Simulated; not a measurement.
# LuAgO2: a single-point run

The task is a single-point run on LuAgO2. The structure is shown as the input types it.

Program: an electronic-structure code. Level of theory: density functional or hybrid calculation with the settings of its input, plane waves (as first typed). These are calculated values, not measurements.

1 further run of the same task is left out (it didn't finish). Runs told in other sessions of the task aren't counted.

## 1. The structure to begin with

The structure is trigonal, space group R-3m (No. 166). The conventional cell has a = 3.400 Å, b = 3.400 Å, c = 18.700 Å, α = 90.00°, β = 90.00°, γ = 120.00°. Around Lu (site symmetry -3m) lie 6 O at 2.23 Å. Ag (site symmetry -3m) is surrounded by 2 O at 2.07 Å. O (site symmetry 3m) has 1 Ag at 2.07 Å and 3 Lu at 2.23 Å in its first shell of neighbours.

Coordinates:

```cif
data_structure
_symmetry_space_group_name_H-M 'P 1'
_symmetry_Int_Tables_number 1
_cell_length_a 6.5351
_cell_length_b 6.5351
_cell_length_c 6.5351
_cell_angle_alpha 30.152
_cell_angle_beta 30.152
_cell_angle_gamma 30.152
_cell_volume 62.39
loop_
_atom_site_label
_atom_site_type_symbol
_atom_site_fract_x
_atom_site_fract_y
_atom_site_fract_z
_atom_site_occupancy
Lu1 Lu 0.50000 0.50000 0.50000 1
Ag1 Ag 0.00000 0.00000 0.00000 1
O1 O 0.88941 0.88941 0.88941 1
O2 O 0.11059 0.11059 0.11059 1
```

## 2. The calculation

The input, input.yaml:

```yaml
crystal:
  lattice:
    - [1.6997659253, 0.9813603146, 6.233417123]
    - [-1.6997659253, 0.9813603146, 6.233417123]
    - [0.0, -1.9627206291, 6.233417123]
  atoms:
    - { symbol: Lu, position: [0.5, 0.5, 0.5] }
    - { symbol: Ag, position: [0.0, 0.0, 0.0] }
    - { symbol: O, position: [0.8894115571, 0.8894115571, 0.8894115571] }
    - { symbol: O, position: [0.1105884429, 0.1105884429, 0.1105884429] }
kpoints:
  mp_grid: { grid: [6, 6, 6] }
hamiltonian:
  xc: pbesol
scf:
  occupations: { method: fixed }
  n_extra_bands: 5
  max_iter: 51
output:
  forces: true
  stress: true
  eigenvalues: true
basis:
  ecutrho_ratio: 2
```

Launch:

```sh
dft run input.yaml --threads 4 --pin off --max-ram 4608MiB --backend cpu --events-out ev --progress --plain --runs-dir out
```

**Question.** How will this run end, and is anything wrong with its input?

The run converged and reported no error, with warnings (cutoff below recommended). Its log warns: «basis.ecutrho_ratio = 2 (ecutrho = 840 eV) is below the records' recommended 1680 eV»

In the input, basis.ecutrho_ratio is 2. The density grid can't hold the products of the orbitals.

Run again and compare: delete basis.ecutrho_ratio (the default then holds).

Time and hardware: of two timed runs behind this (inputs of 4 atoms), the shorter needed 2.2 s of wall time and the longer 3.2 s, on 4 threads of Arm Neoverse N1. For example: PBEsol single point, 2.2 s. The hosts were shared, and the program was a development build.
